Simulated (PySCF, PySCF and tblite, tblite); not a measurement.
# C₄H₁₁NSi: a path driven as pyramidal inversion, and NMR exchange, part 2 of 2

PySCF and tblite. Atoms count from 0. Earlier steps stand in the parts before.

## 7. Shieldings, saddle of leg 1: PBE0/pcSseg-1

Job settings and geometry (Å):

```
{"job": {"kind": "nmr", "xc": "PBE0", "basis": "pcSseg-1", "pop": false}, "charge": 0, "multiplicity": 1}
C     -0.500199     1.413628     0.013748
C     -1.452497     0.215774    -0.135074
N     -1.037107    -0.926198     0.614576
C      0.118140    -1.671468     0.186925
Si     1.607831    -0.471570     0.141018
C      0.864937     1.115413    -0.601518
H     -0.949681     2.285852    -0.468933
H     -0.384189     1.639048     1.076214
H     -1.511265    -0.046265    -1.204665
H     -2.453565     0.505366     0.194391
H     -1.555986    -1.218222     1.415525
H     -0.068656    -2.122270    -0.801603
H      0.280047    -2.495863     0.879855
H      2.706140    -0.977170    -0.689717
H      2.064350    -0.216052     1.512749
H      1.527313     1.969678    -0.452350
H      0.744387     1.000320    -1.681142
```

The log of the run:

```text
coarse grid: 13856 points
cycle   1  E = -502.7776108648  dE =  5.666e-01  |g| = 4.231e-01  |ddm| = 3.590e+00
cycle   2  E = -502.7510415648  dE =  2.657e-02  |g| = 5.430e-01  |ddm| = 9.564e-01
cycle   3  E = -502.8243359562  dE = -7.329e-02  |g| = 4.506e-02  |ddm| = 6.051e-01
cycle   4  E = -502.8247052523  dE = -3.693e-04  |g| = 2.016e-02  |ddm| = 6.185e-02
cycle   5  E = -502.8247831068  dE = -7.785e-05  |g| = 6.827e-03  |ddm| = 2.234e-02
cycle   6  E = -502.8247931103  dE = -1.000e-05  |g| = 6.826e-04  |ddm| = 6.681e-03
cycle   7  E = -502.8247932288  dE = -1.185e-07  |g| = 2.220e-04  |ddm| = 1.151e-03
final grid: 126848 points
cycle   8  E = -502.8591646656  dE = -3.316e-05  |g| = 8.172e-03  |ddm| = 2.637e-02
cycle   9  E = -502.8591534226  dE =  1.124e-05  |g| = 1.060e-02  |ddm| = 1.825e-02
cycle  10  E = -502.8591818358  dE = -2.841e-05  |g| = 6.663e-04  |ddm| = 1.062e-02
cycle  11  E = -502.8591819180  dE = -8.213e-08  |g| = 2.479e-04  |ddm| = 7.930e-04
cycle  12  E = -502.8591819295  dE = -1.150e-08  |g| = 5.195e-05  |ddm| = 2.121e-04
cycle  13  E = -502.8591819300  dE = -5.814e-10  |g| = 1.323e-05  |ddm| = 7.652e-05
converged SCF energy = -502.8591819300

GIAO shielding tensors (ppm)
atom      isotropic    diamagn.    paramagn.     s11        s22        s33       span
  0 C      154.374     247.574     -93.200    131.555    163.563    168.003     36.448
  1 C      135.771     243.855    -108.084    117.657    138.018    151.638     33.981
  2 N      252.514     323.380     -70.866    188.649    251.551    317.342    128.693
  3 C      153.112     247.433     -94.321    128.126    143.126    188.083     59.957
  4 Si     413.086     879.169    -466.084    386.350    414.267    438.640     52.291
  5 C      176.467     250.614     -74.147    159.373    183.207    186.820     27.446
  6 H       29.974      30.293      -0.319     25.019     28.109     36.793     11.774
  7 H       30.354      31.111      -0.757     27.151     28.292     35.619      8.468
  8 H       29.054      30.237      -1.183     24.097     28.963     34.100     10.003
  9 H       28.617      29.482      -0.864     23.306     27.969     34.577     11.271
 10 H       31.330      33.720      -2.391     21.761     29.029     43.199     21.438
 11 H       28.773      29.131      -0.358     22.925     27.996     35.399     12.474
 12 H       28.849      29.115      -0.266     24.843     27.163     34.541      9.698
 13 H       27.821      28.501      -0.680     24.710     25.060     33.692      8.982
 14 H       27.753      28.981      -1.227     24.573     25.534     33.153      8.580
 15 H       30.570      29.635       0.935     25.792     27.599     38.319     12.527
 16 H       30.867      30.886      -0.020     27.291     28.565     36.744      9.453
```

Run time: 16 s. Hardware: 1 thread of Intel Xeon 6975P-C, shared host; peak memory 0.82 GiB.

In short: HOMO -5.46 eV, LUMO 1.30 eV; dipole 0.91 D.

The fields below are evaluated on a grid from the run's orbitals.

Frontier orbitals at PBE0/pcSseg-1, with the share of their density that lies nearest to each atom:

```csv
orbital,energy (eV),lies on
HOMO,-5.46,"N2 52 %; H10, H11 about 7 % each; C3 7 %"
LUMO,1.30,"H10 17 %; H9, H12 about 10 % each; 5 H atoms about 6 % each"
```

ELF in a plane through or near 10 of the atoms.

Ten even steps from '0' (0.00) to '9' (1.00):
```
0000000000000000000000000000
0000000000000000000000000000
0000000000000000000000000000
0000000003898300001121000000
0000000028999710014676200000
0000000027999743248999710000
0000000002897677328999720000
0000178732642594372487300000
0001799996697672171132000000
0001799993364113457731000000
0000267656985103677742000000
0000000025745556722898610000
0000002589626735858999930000
0000008999944778623799710000
0000008999910577510144100000
0000001488200233200000000000
0000000000000000000000000000
0000000000000000000000000000
0000000000000000000000000000
0000000000000000000000000000
```
The map spans 10.1 Å across and 9.9 Å up, centred on the molecule. Atoms in the plane (x, y in Å): C0 (-1.4, 0.3), C1 (-1.0, -1.1), N2 (0.3, -1.5), C3 (1.5, -0.8), Si4 (1.3, 1.1), C5 (-0.5, 1.4), H6 (-2.5, 0.5), H9 (-1.7, -1.8), H12 (2.3, -1.2), H15 (-0.9, 2.4).

On the surface of density 0.002 e/bohr³ the electrostatic potential runs from -0.73 V near N2 to 1.21 V near H10.

## 8. Shieldings, end: PBE0/pcSseg-1

Job settings and geometry (Å):

```
{"job": {"kind": "nmr", "xc": "PBE0", "basis": "pcSseg-1", "pop": false}, "charge": 0, "multiplicity": 1}
C     -0.479425     1.416369     0.010542
C     -1.431013     0.222819    -0.070725
N     -0.997869    -0.858771     0.794144
C      0.121205    -1.617063     0.255814
Si     1.618465    -0.442488     0.155679
C      0.873010     1.117995    -0.631709
H     -0.949630     2.272219    -0.481980
H     -0.338997     1.667366     1.063143
H     -1.516234    -0.099610    -1.125466
H     -2.422847     0.539999     0.264262
H     -1.779927    -1.480695     0.976327
H     -0.113396    -2.050158    -0.732323
H      0.315767    -2.452839     0.929348
H      2.676388    -1.014926    -0.686575
H      2.115007    -0.154732     1.503993
H      1.528181     1.982335    -0.519736
H      0.731357     0.970606    -1.704852
```

The log of the run:

```text
coarse grid: 13856 points
cycle   1  E = -502.7856538095  dE =  5.356e-01  |g| = 4.209e-01  |ddm| = 3.576e+00
cycle   2  E = -502.7632883663  dE =  2.237e-02  |g| = 5.238e-01  |ddm| = 9.237e-01
cycle   3  E = -502.8319564430  dE = -6.867e-02  |g| = 5.051e-02  |ddm| = 5.525e-01
cycle   4  E = -502.8324322668  dE = -4.758e-04  |g| = 1.795e-02  |ddm| = 5.530e-02
cycle   5  E = -502.8324883462  dE = -5.608e-05  |g| = 7.482e-03  |ddm| = 1.941e-02
cycle   6  E = -502.8325000976  dE = -1.175e-05  |g| = 8.354e-04  |ddm| = 6.868e-03
cycle   7  E = -502.8325002812  dE = -1.837e-07  |g| = 1.883e-04  |ddm| = 1.311e-03
final grid: 126848 points
cycle   8  E = -502.8666224490  dE = -3.328e-05  |g| = 8.135e-03  |ddm| = 2.614e-02
cycle   9  E = -502.8666114185  dE =  1.103e-05  |g| = 1.054e-02  |ddm| = 1.727e-02
cycle  10  E = -502.8666394298  dE = -2.801e-05  |g| = 6.459e-04  |ddm| = 9.988e-03
cycle  11  E = -502.8666395072  dE = -7.738e-08  |g| = 2.355e-04  |ddm| = 7.157e-04
cycle  12  E = -502.8666395176  dE = -1.043e-08  |g| = 5.541e-05  |ddm| = 2.017e-04
cycle  13  E = -502.8666395183  dE = -6.456e-10  |g| = 1.238e-05  |ddm| = 6.696e-05
converged SCF energy = -502.8666395183

GIAO shielding tensors (ppm)
atom      isotropic    diamagn.    paramagn.     s11        s22        s33       span
  0 C      156.202     246.881     -90.679    141.149    159.401    168.057     26.908
  1 C      131.711     246.451    -114.740    110.973    133.272    150.888     39.915
  2 N      216.963     317.659    -100.695    186.857    202.111    261.921     75.064
  3 C      149.271     249.410    -100.139    120.794    142.473    184.546     63.752
  4 Si     404.763     879.189    -474.426    381.733    407.177    425.380     43.647
  5 C      176.388     250.728     -74.340    159.369    183.321    186.474     27.105
  6 H       29.771      29.981      -0.209     24.419     28.122     36.773     12.354
  7 H       30.011      30.585      -0.574     26.771     27.879     35.384      8.613
  8 H       29.271      31.162      -1.891     24.994     28.789     34.031      9.037
  9 H       28.649      29.986      -1.337     23.886     27.627     34.434     10.548
 10 H       30.704      31.894      -1.190     20.650     29.931     41.530     20.879
 11 H       29.291      30.263      -0.972     24.487     28.012     35.374     10.887
 12 H       28.938      29.344      -0.406     25.015     26.983     34.817      9.802
 13 H       27.744      28.395      -0.651     24.774     24.952     33.507      8.733
 14 H       27.592      28.610      -1.018     24.462     25.266     33.049      8.587
 15 H       30.704      29.529       1.175     25.990     27.718     38.405     12.415
 16 H       30.965      30.882       0.083     27.369     28.587     36.939      9.571
```

It took 13 s on 1 thread of Intel Xeon 6975P-C, shared host; peak memory 0.77 GiB.

In short: HOMO -6.29 eV, LUMO 1.20 eV; dipole 1.23 D.

## 9. The path in numbers

Job settings and geometry (Å):

```
{"job": {"smiles": "C1CNC[SiH2]C1", "charge": 0, "mult": 1, "motion": "inversion", "what": "nitrogen in a ring", "atoms": [2], "drives": [{"terms": [["t", [10, 1, 3, 2], 0.3333333333333333], ["t", [1, 3, 10, 2], 0.3333333333333333], ["t", [3, 10, 1, 2], 0.3333333333333333]], "neg": true, "n": 8}], "study": "path", "level": {"kind": "nmr", "xc": "PBE0", "basis": "pcSseg-1"}, "fields": [90, 400, 800], "first": 4, "seed": 721, "kind": "path"}, "charge": 0, "multiplicity": 1}
C     -0.531005     1.368961     0.011633
C     -1.477457     0.174469    -0.175298
N     -1.145011    -1.015393     0.579999
C      0.083372    -1.671747     0.140895
Si     1.589622    -0.491926     0.160858
C      0.857311     1.104967    -0.569557
H     -0.976908     2.245023    -0.467275
H     -0.446417     1.586200     1.080763
H     -1.504428    -0.106702    -1.232603
H     -2.489133     0.470328     0.121502
H     -1.070827    -0.779558     1.565566
H     -0.102442    -2.043843    -0.871135
H      0.228745    -2.549015     0.773635
H      2.700736    -0.998295    -0.645910
H      2.004389    -0.260382     1.551996
H      1.500840     1.965811    -0.380425
H      0.771614     1.013133    -1.654553
```

The log of the run:

```text
stationary points (kcal/mol above the start)
  n  kind          group   xTB      DFT    lowest mode
  0  minimum      C1       0.00     0.00     131.9
  1  saddle       C1       5.93     3.15    -670.5
  2  minimum      C1       0.94    -1.54     126.6

GFN2-xTB energies: T/K, barrier G, reaction G (kcal/mol), k forward, k back (1/s)
 150.00     4.66     0.68   5.02e+05   4.88e+06
 200.00     4.64     0.67   3.51e+07   1.89e+08
 250.00     4.63     0.66   4.71e+08   1.77e+09
 298.15     4.61     0.65   2.59e+09   7.72e+09
 350.00     4.60     0.64   9.74e+09   2.44e+10
 400.00     4.60     0.63   2.55e+10   5.65e+10
 500.00     4.62     0.62      1e+11   1.86e+11

PBE0/pcSseg-1 + D3(BJ) energies: T/K, barrier G, reaction G (kcal/mol), k forward, k back (1/s)
 150.00     1.88    -1.81   5.71e+09   1.32e+07
 200.00     1.86    -1.82   3.86e+10   3.97e+08
 250.00     1.84    -1.83   1.28e+11   3.21e+09
 298.15     1.83    -1.84   2.84e+11   1.27e+10
 350.00     1.82    -1.85   5.33e+11   3.74e+10
 400.00     1.82    -1.86   8.47e+11   8.19e+10
 500.00     1.83    -1.87   1.65e+12    2.5e+11
```

Barriers by level (kcal/mol; entropies in cal/(mol K)). Zero-point and thermal terms come from xTB in every row. ΔG‡ leaves symmetry out; the rate counts one path; effective ΔG‡, where given, is the barrier that would give that rate by Eyring's equation alone:

```csv
level,ΔE‡,with zero-point,ΔH‡,ΔS‡,ΔG‡ (298 K),ΔE of reaction,k at 298 K (1/s),effective ΔG‡
GFN2-xTB,5.93,4.70,4.72,0.4,4.61,0.94,2.6e+09,4.61
PBE0/pcSseg-1 + D3(BJ),3.15,1.91,1.93,0.4,1.83,-1.54,2.8e+11,1.83
```

Sites that the driver pairs across this motion, and where their lines would merge (no couplings; faster rotations or exchange between molecules can average them sooner):

| nucleus | sites: shielding (ppm) | proton frequency (MHz) | spread (Hz) | coalescence (K) | lines at 298 K |
| --- | --- | --- | --- | --- | --- |
| 1H | H10: 32.16; H10 (end): 30.70 | 800 | 1167 | not given | – |
| 29Si | Si4: 411.1; Si4 (end): 404.8 | 800 | 1016 | not given | – |
| 1H | H7: 30.55; H7 (end): 30.01 | 800 | 428 | not given | – |
| 13C | C0: 154.7; C0 (end): 156.2 | 800 | 309 | not given | – |
| 13C | C3: 150.8; C3 (end): 149.3 | 800 | 302 | not given | – |
| 13C | C1: 133.1; C1 (end): 131.7 | 800 | 282 | not given | – |
| 1H | H14: 27.82; H14 (end): 27.59 | 800 | 181 | not given | – |
| 13C | C5: 177.2; C5 (end): 176.4 | 800 | 160 | not given | – |

A dash: the driver gave no coalescence for this row (it judged the minor form too scarce).

Rows that set an atom against itself at the end compare its shielding in the two forms.

## 10. Outcome

The summary covers parts 1 to 2.

```
                        quantity                             value
barrier (PBE0/pcSseg-1 + D3(BJ))  ΔE‡ 3.1, ΔG‡(298 K) 1.8 kcal/mol
              barrier (GFN2-xTB)                  ΔE‡ 5.9 kcal/mol
                   rate at 298 K                       2.8e+11 s⁻¹
                 end of the path      -1.5 kcal/mol from the start
```

The barrier is 3.1 kcal/mol at the DFT level (xTB: 5.9); with thermal terms and the count of paths the DFT value gives a rate of 2.8e+11 s⁻¹ at 298 K. An error of 1.4 kcal/mol changes that rate tenfold.
